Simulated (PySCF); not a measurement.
**CCSD(T)/STO-3G run of [SnH5]− (SMILES [H][Sn-]([H])([H])([H])[H])**

Aim: the vertical singlet–triplet gap of [SnH5]− at CCSD(T)/STO-3G, from 2 runs. Input form: a Python script.

The calculation is run with PySCF 2.14.0.

## 1. The system as given

[SnH5]−: 6 atoms, total charge -1, spin state singlet. As SMILES, `[H][Sn-]([H])([H])([H])[H]`. Geometry: a GFN2-xTB relaxation, a rough one for these elements and not checked as a minimum.

Bond lengths: Sn1–H2 1.885 Å, Sn1–H3 1.889 Å, Sn1–H4 1.782 Å, Sn1–H5 1.783 Å, Sn1–H6 1.782 Å. Angles: H2–Sn1–H3 179.8°, H2–Sn1–H4 90.0°, H2–Sn1–H5 89.9°, H2–Sn1–H6 90.0°, H3–Sn1–H4 90.0°, H3–Sn1–H5 89.9°, H3–Sn1–H6 90.2°, H4–Sn1–H5 120.0°, H4–Sn1–H6 120.0°, H5–Sn1–H6 119.9°.

## 2. The energy at CCSD(T)/STO-3G

File input.py:

```python
from pyscf import gto, cc

mol = gto.M(
    atom='''
Sn       0.000450      -0.001410       0.000420
H       -0.020070      -0.006290       1.885790
H        0.020250       0.010720      -1.888030
H        1.782780       0.010780       0.018860
H       -0.902470       1.535970      -0.003420
H       -0.880950      -1.549760      -0.013620
''',
    charge=-1,
    verbose=3,
    max_memory=1860,
    basis='sto-3g',
)

mf = mol.RHF()
mf.conv_tol = 1e-10
mf.kernel()
if not mf.converged:
    mf = mf.newton().run(mf.mo_coeff, mf.mo_occ)

mycc = cc.CCSD(mf, frozen=18)
mycc.kernel()
e_t = mycc.ccsd_t()
energy = mycc.e_tot + e_t
print('E = %.10f Eh' % energy)
```

Started as:

```sh
$ OMP_NUM_THREADS=1 python input.py
```

Standard output:

```text
converged SCF energy = -5965.93547280429
E(CCSD) = -5966.010363618815  E_corr = -0.07489081452822889
CCSD(T) correction = -0.000777122365618492
E = -5966.0111407412 Eh
```

It took 0.85 s on 1 thread of Intel Xeon Platinum 8375C at 2.90GHz (Ice Lake), shared host; peak memory 0.12 GiB.

## 3. The triplet

File input.py:

```python
from pyscf import gto, cc

mol = gto.Mole()
mol.atom = '''
Sn       0.000450      -0.001410       0.000420
H       -0.020070      -0.006290       1.885790
H        0.020250       0.010720      -1.888030
H        1.782780       0.010780       0.018860
H       -0.902470       1.535970      -0.003420
H       -0.880950      -1.549760      -0.013620
'''
mol.verbose = 3
mol.basis = 'sto-3g'
mol.spin = 2
mol.charge = -1
mol.max_memory = 1860
mol.build()

hf = mol.UHF()
hf.conv_tol = 1e-10
hf.kernel()
if not hf.converged:
    hf = hf.newton().run(hf.mo_coeff, hf.mo_occ)

mycc = cc.CCSD(hf, frozen=18)
mycc.kernel()
e_t = mycc.ccsd_t()
e_tot = mycc.e_tot + e_t
print('E = %.10f Eh' % e_tot)
```

Started as:

```sh
$ OMP_NUM_THREADS=1 python input.py
```

Standard output:

```text
WARN: HOMO 0.0324403498784702 >= LUMO -0.377851004488821

WARN: HOMO 0.443762571114275 >= LUMO 0.371930064944154

WARN: HOMO 0.412135445413763 >= LUMO 0.376414378411228

WARN: HOMO 0.405856599059114 >= LUMO 0.398236468263826

WARN: HOMO 0.405518435916842 >= LUMO 0.400513765781669

WARN: HOMO 0.40500268582678 >= LUMO 0.400495975249323

WARN: HOMO 0.404958750745803 >= LUMO 0.400500309617129

WARN: HOMO 0.404715307381144 >= LUMO 0.400619273190399

WARN: HOMO 0.404958547440732 >= LUMO 0.400520351638044

WARN: HOMO 0.405008397670786 >= LUMO 0.400490660621799

WARN: HOMO 0.405093593360518 >= LUMO 0.400446425059686

WARN: HOMO 0.404995415507606 >= LUMO 0.400488817201265

WARN: HOMO 0.405031844108643 >= LUMO 0.400476808093404

WARN: HOMO 0.405034390844036 >= LUMO 0.400473227194531

WARN: HOMO 0.405031261143971 >= LUMO 0.40047502915308

WARN: HOMO 0.405031607485858 >= LUMO 0.400474714963179

WARN: HOMO 0.40503155976627 >= LUMO 0.400474638103564

WARN: HOMO 0.405031484950105 >= LUMO 0.400474767359129

WARN: HOMO 0.405031499448565 >= LUMO 0.400474783858297

converged SCF energy = -5965.6078480618  <S^2> = 2.1698013  2S+1 = 3.1111421
E(UCCSD) = -5965.710687786411  E_corr = -0.1028397246155069
UCCSD(T) correction = -0.00311485010875532
E = -5965.7138026365 Eh
```

Wall time 1.1 s (1 thread of Intel Xeon Platinum 8375C at 2.90GHz (Ice Lake), shared host); peak memory 0.12 GiB.

## 4. Summary of results

At CCSD(T)/STO-3G, 18 core orbitals frozen:

| quantity | value |
| --- | --- |
| singlet: total energy | -5966.01114 Eh |
| singlet: HOMO energy (Hartree–Fock orbitals) | 1.53 eV |
| singlet: LUMO energy (Hartree–Fock orbitals) | 19.43 eV |
| singlet: HOMO–LUMO gap (to an unbound level, set by the basis) | 17.91 eV |
| singlet: correlation energy (18 core orbitals frozen) | -75.7 mEh |
| singlet: (T) correction | -0.78 mEh |
| singlet: T1 diagnostic | 0.006 |
| triplet: total energy | -5965.71380 Eh |
| triplet: HOMO energy (Hartree–Fock orbitals) (highest over α and β) | 11.02 eV |
| triplet: correlation energy (18 core orbitals frozen) | -106.0 mEh |
| triplet: (T) correction | -3.11 mEh |
| triplet: ⟨S²⟩ of the reference determinant | 2.170 |
| triplet: T1 diagnostic | 0.022 |
| vertical energy of the triplet above the singlet | 8.091 eV |

**Reading.** At this shape the triplet lies 8.09 eV (781 kJ/mol) above the singlet. For an anion a state so high probably lies above electron detachment. In a minimal basis such a difference can be off by several eV, whatever the method. Mulliken charges (singlet) of the mean-field density run from -0.41 on H3 to +0.78 on Sn1. The triples (singlet) make up 1.0 % of the correlation energy. The HOMO (singlet) lies at positive energy, 1.53 eV: the electron is unbound at this level or held by a compact basis; values depend on the basis. Relativity is left out (singlet) although the molecule holds a heavy atom.
